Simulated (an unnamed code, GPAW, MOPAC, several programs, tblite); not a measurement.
## BiSCl (Janus 1T monolayer) from semi-empirical methods to plane-wave DFT

BiSCl as a Janus 1T monolayer, relaxed with r2SCAN in the unnamed code, was computed with several methods. In-plane lattice: a = 4.038 Å, b = 4.038 Å, γ = 120.0°; thickness between the outer nuclei 3.17 Å. Bi has 3 S at 2.73 Å and 3 Cl at 2.92 Å; S has 3 Bi at 2.73 Å; Cl has 3 Bi at 2.92 Å. These are computed values for a spin-unpolarised cell that may be hypothetical; none is a measurement.

```cif
data_structure
_symmetry_space_group_name_H-M 'P 1'
_symmetry_Int_Tables_number 1
_cell_length_a 4.0378
_cell_length_b 4.0378
_cell_length_c 29.8220
_cell_angle_alpha 90.000
_cell_angle_beta 90.000
_cell_angle_gamma 120.000
_cell_volume 421.07
loop_
_atom_site_label
_atom_site_type_symbol
_atom_site_fract_x
_atom_site_fract_y
_atom_site_fract_z
_atom_site_occupancy
Bi1 Bi 0.00000 0.00000 0.30562 1
S1 S 0.33333 0.66667 0.35303 1
Cl1 Cl 0.66667 0.33333 0.24672 1
```
The sheet repeats along a and b alone.

Gaps and times are for a single point on this cell. Times are rough, from shared hosts (Arm Neoverse V2), and each method has its own mesh and cell size. PM6 (MOPAC), PM7 (MOPAC), GFN1-xTB (tblite), GFN2-xTB (tblite) treat a cluster of cells at its zone centre, which samples few k points: where these miss a band edge, the gap comes out too large for that reason alone. Gaps from k meshes are read at a limited set of points (mesh, symmetry points, PBE's band edges), so each method's own least gap may be somewhat smaller. xTB and the PM methods were fitted mostly to molecules, and can miss a solid's gap by electronvolts. Minimal bases can be far off for gaps. GLLB-SC's gap includes the derivative discontinuity. d marks a direct gap, i an indirect one (no mark: not told apart).

| method | kind | gap (eV) | atoms computed | processor time |
| --- | --- | --- | --- | --- |
| GFN1-xTB (tblite) | tight binding | 2.35 | 27 | – |
| GFN2-xTB (tblite) | tight binding | 2.53 | 27 | – |
| PM7 (MOPAC) | semi-empirical | 4.37 | 27 | – |
| PM6 (MOPAC) | semi-empirical | 3.67 | 27 | – |
| PBE/single zeta (GPAW) | small basis | 1.54 i | 3 | – |
| light PBE (260 eV and a coarse mesh) | light plane-wave | 1.84 i | 3 | 4.2 s |
| PBE | semilocal | 1.82 i | 3 | 20 s |
| r2SCAN | semilocal | 2.14 i | 3 | 56 s |
| GLLB-SC (GPAW) | model potential | 3.32 | 3 | – |

Against r2SCAN (2.14 eV) and with closed or daggered gaps left aside, the nearest gap at the points sampled is that of GFN1-xTB (tblite) (+0.21 eV) and the farthest that of PM7 (MOPAC) (+2.23 eV). r2SCAN is only a yardstick of convenience: semilocal gaps usually lie below measured ones, which GLLB-SC and hybrids aim to mend.

Spin-orbit coupling is left out; in compounds of Pb, Bi, Tl or Hg it can lower a gap by up to about 1 eV, split its edges or invert the bands.
